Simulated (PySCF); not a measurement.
**GaCl (SMILES [Cl][Ga]): levels of theory compared**

Wanted: a comparison of 5 runs (HF/aug-cc-pVDZ, PBE0/6-31G, B3LYP/6-31G*, PBE0/6-31G*, MP2/STO-3G) of GaCl. 

The results are computed with PySCF 2.14.0.

**1. The structure to begin with**

GaCl has 2 atoms, charge 0, and is taken as a singlet. SMILES: `[Cl][Ga]`. Geometry: relaxed at PBE0-D4/def2-TZVP.

Bond lengths: Cl1–Ga2 2.216 Å.

**2. Energy and gradient at HF/aug-cc-pVDZ (run 1)**

job.py reads:

```python
import pyscf.grad
from pyscf import gto, scf

system = gto.M(
    atom='''
Cl     0.000000     0.000000    -0.044522
Ga     0.000000     0.000000     4.142582
''',
    verbose=3,
    basis='aug-cc-pvdz',
    max_memory=1860,
    unit='bohr',
)

mf = scf.RHF(system)
mf.conv_tol = 1e-10
mf.kernel()
if not mf.converged:
    mf = mf.newton().run(mf.mo_coeff, mf.mo_occ)

energy = mf.e_tot
print(f'total energy: {energy:.8f} hartree')
grad = mf.Gradients().kernel()
mf.analyze()
```

Command:

```
OMP_NUM_THREADS=1 python job.py
```

Standard output:

```text
converged SCF energy = -2382.7972357831
[... 13 lines left out ...]
MO #7   energy= -10.5267193420004  occ= 2
[... 7 lines left out ...]
MO #15  energy= -1.24436100620833  occ= 2
[... 7 lines left out ...]
MO #23  energy= -0.445129338560272 occ= 2
[... 7 lines left out ...]
MO #31  energy= 0.128254343440875  occ= 0
[... 7 lines left out ...]
MO #39  energy= 0.250594458518229  occ= 0
[... 7 lines left out ...]
MO #47  energy= 0.514745946498383  occ= 0
[... 7 lines left out ...]
MO #55  energy= 0.979824878965098  occ= 0
[... 7 lines left out ...]
MO #63  energy= 1.5320097996933    occ= 0
[... 3 lines left out ...]
Dipole moment(X, Y, Z, Debye):  0.00000, -0.00000,  2.48477
```

Wall time 9.3 s (1 thread of Intel Xeon at 2.50GHz (Skylake/Cascade Lake), shared host); peak memory 0.13 GiB.

**3. Energy and gradient at PBE0/6-31G (run 2)**

run.py reads:

```python
import pyscf.grad
from pyscf import gto, dft

mol = gto.M(
    atom='''
Cl     0.000000     0.000000    -0.044522
Ga     0.000000     0.000000     4.142582
''',
    max_memory=1860,
    basis='6-31g',
    unit='bohr',
    verbose=3,
    spin=0,
)

ks = dft.RKS(mol, xc='pbe0')
ks.grids.level = 5
ks.conv_tol = 1e-10
ks.kernel()
if not ks.converged:
    ks = ks.newton().run(ks.mo_coeff, ks.mo_occ)

e_tot = ks.e_tot
print(f'total energy: {e_tot:.8f} hartree')
grad = ks.Gradients().kernel()
ks.analyze()
```

Command:

```
OMP_NUM_THREADS=1 python run.py
```

Standard output:

```text
converged SCF energy = -2384.33322261179
total energy: -2384.33322261 hartree
--------------- RKS gradients ---------------
         x                y                z
0 Cl    -0.0000000000    -0.0000000000     0.0203372461
1 Ga    -0.0000000000     0.0000000000    -0.0203398470
----------------------------------------------
**** MO energy ****
MO #1   energy= -372.845007348587  occ= 2
MO #2   energy= -101.666790978951  occ= 2
MO #3   energy= -46.0189459971659  occ= 2
MO #4   energy= -40.734606067977   occ= 2
MO #5   energy= -40.734606067977   occ= 2
MO #6   energy= -40.7337214446254  occ= 2
MO #7   energy= -9.49965248277521  occ= 2
MO #8   energy= -7.23041722761246  occ= 2
MO #9   energy= -7.22688441713308  occ= 2
MO #10  energy= -7.22688441713306  occ= 2
MO #11  energy= -5.53826319759598  occ= 2
MO #12  energy= -3.80571277856562  occ= 2
MO #13  energy= -3.8057127785656   occ= 2
MO #14  energy= -3.8029599542273   occ= 2
MO #15  energy= -0.838585380750077 occ= 2
MO #16  energy= -0.812627916114641 occ= 2
MO #17  energy= -0.812627896178846 occ= 2
MO #18  energy= -0.810720230169135 occ= 2
MO #19  energy= -0.810720230169114 occ= 2
MO #20  energy= -0.789070297049417 occ= 2
MO #21  energy= -0.423467835164241 occ= 2
MO #22  energy= -0.325034420135426 occ= 2
MO #23  energy= -0.325034420135418 occ= 2
MO #24  energy= -0.274869578005813 occ= 2
MO #25  energy= -0.0659883036138874 occ= 0
MO #26  energy= -0.0659883036138841 occ= 0
MO #27  energy= 0.0123517445228996 occ= 0
MO #28  energy= 0.0802244206052425 occ= 0
MO #29  energy= 0.14104433150301   occ= 0
MO #30  energy= 0.141044331503035  occ= 0
MO #31  energy= 0.181654549891391  occ= 0
MO #32  energy= 0.483913891212712  occ= 0
MO #33  energy= 0.504391547838216  occ= 0
MO #34  energy= 0.50439154783826   occ= 0
MO #35  energy= 0.622261602858517  occ= 0
MO #36  energy= 2.44461509302454   occ= 0
MO #37  energy= 2.44461520179355   occ= 0
MO #38  energy= 2.45837581208793   occ= 0
MO #39  energy= 2.45837581208795   occ= 0
MO #40  energy= 2.5152477942109    occ= 0
 ** Mulliken atomic charges  **
charge of    0Cl =     -0.31859
charge of    1Ga =      0.31859
Dipole moment(X, Y, Z, Debye):  0.00000,  0.00000,  2.99022
```

Wall time 11 s (1 thread of Intel Xeon at 2.50GHz (Skylake/Cascade Lake), shared host); peak memory 0.44 GiB.

Runs 3 to 4 aren't shown in full; the table further down has their settings and results.

**4. Energy and gradient at MP2/STO-3G (run 5)**

run.py reads:

```python
# ClGa
from pyscf import gto, scf, mp

mol = gto.Mole()
mol.atom = [
    ('Cl', (-0.000000, 0.000000, -0.023560)),
    ('Ga', (0.000000, -0.000000, 2.192160)),
]
mol.basis = 'sto-3g'
mol.verbose = 4
mol.charge = 0
mol.spin = 0
mol.max_memory = 1860
mol.build()

calc0 = scf.RHF(mol)
calc0.conv_tol = 1e-10
calc0.kernel()
if not calc0.converged:
    calc0 = calc0.newton().run(calc0.mo_coeff, calc0.mo_occ)

pt = mp.MP2(calc0, frozen=14).run()
e_tot = pt.e_tot
print('E(%s) = %.9f' % ('MP2', e_tot))
grad = pt.nuc_grad_method().kernel()
dip = calc0.dip_moment()
pop, q = calc0.mulliken_pop()
```

Command:

```
OMP_NUM_THREADS=1 python run.py
```

Standard output:

```text
PySCF version 2.14.0

[INPUT] num. atoms = 2
[INPUT] num. electrons = 48
[INPUT] charge = 0
[INPUT] spin (= nelec alpha-beta = 2S) = 0
[INPUT] symmetry False subgroup None
[INPUT] Mole.unit = angstrom
[INPUT] Symbol           X                Y                Z      unit          X                Y                Z       unit  Magmom
[INPUT]  1 Cl     0.000000000000   0.000000000000  -0.023560000000 AA    0.000000000000   0.000000000000  -0.044521947495 Bohr   0.0
[INPUT]  2 Ga     0.000000000000   0.000000000000   2.192160000000 AA    0.000000000000   0.000000000000   4.142582021227 Bohr   0.0

nuclear repulsion = 125.862649682649
number of shells = 13
number of NR pGTOs = 81
number of NR cGTOs = 27
basis = sto-3g
ecp = {}

[... 58 lines left out ...]
SCF not converged.
SCF energy = -2355.42329530332
[... 43 lines left out ...]
converged SCF energy = -2355.47356067753
[... 14 lines left out ...]
Dipole moment(X, Y, Z, Debye):  0.00001, -0.00000,  2.31283
[... 30 lines left out ...]
charge of    1Ga =      0.42631
```

It took 3.6 s on 1 thread of Intel Xeon at 2.50GHz (Skylake/Cascade Lake), shared host; peak memory 0.13 GiB.

**5. Overview of the runs**

| run | level | integration grid | frozen core orbitals | energy (Eh) | dipole moment (D) of the reference | HOMO energy (eV) | LUMO energy (eV) | wall time |
| --- | --- | --- | --- | --- | --- | --- | --- | --- |
| 1 | HF/aug-cc-pVDZ | – | – | -2382.797236 | 2.48 | -9.62 | 0.42 | 9.3 s |
| 2 | PBE0/6-31G | 5 | – | -2384.333223 | 2.99 | -7.48 | -1.80 | 11 s |
| 3 | B3LYP/6-31G* (spherical functions) | 5 | – | -2384.890768 | 2.35 | -7.38 | -1.95 | 18 s |
| 4 | PBE0/6-31G* (spherical functions) | 5 | – | -2384.418394 | 2.37 | -7.55 | -1.73 | 14 s |
| 5 | MP2/STO-3G | – | 14 | -2355.515184 | 2.31 | -7.16 | 4.30 | 3.6 s |

**6. Outcome**

| quantity | value |
| --- | --- |
| run 5: total energy | -2355.51518 Eh |
| run 5: dipole moment (Hartree–Fock density) | 2.31 D |
| run 5: HOMO energy (Hartree–Fock orbitals) | -7.16 eV |
| run 5: LUMO energy (Hartree–Fock orbitals) | 4.30 eV |
| run 5: HOMO–LUMO gap (Hartree–Fock orbitals) | 11.46 eV |
| run 5: correlation energy (14 core orbitals frozen) | -41.6 mEh |
| run 5: largest force on an atom | 2.260 eV/Å |

In words: Over runs 1, 2, 3, 4 the dipole moment (its size) runs from 2.35 D (B3LYP/6-31G*) to 2.99 D (PBE0/6-31G). The two ends differ in method and basis. Over runs 1, 2, 3, 4 the HOMO–LUMO gap runs from 5.44 eV (B3LYP/6-31G*) to 10.04 eV (HF/aug-cc-pVDZ). Totals of different functionals can't be ranked against each other. In run 5 the basis is minimal, so the values are rough. All runs together took 55 s, the longest 18 s.
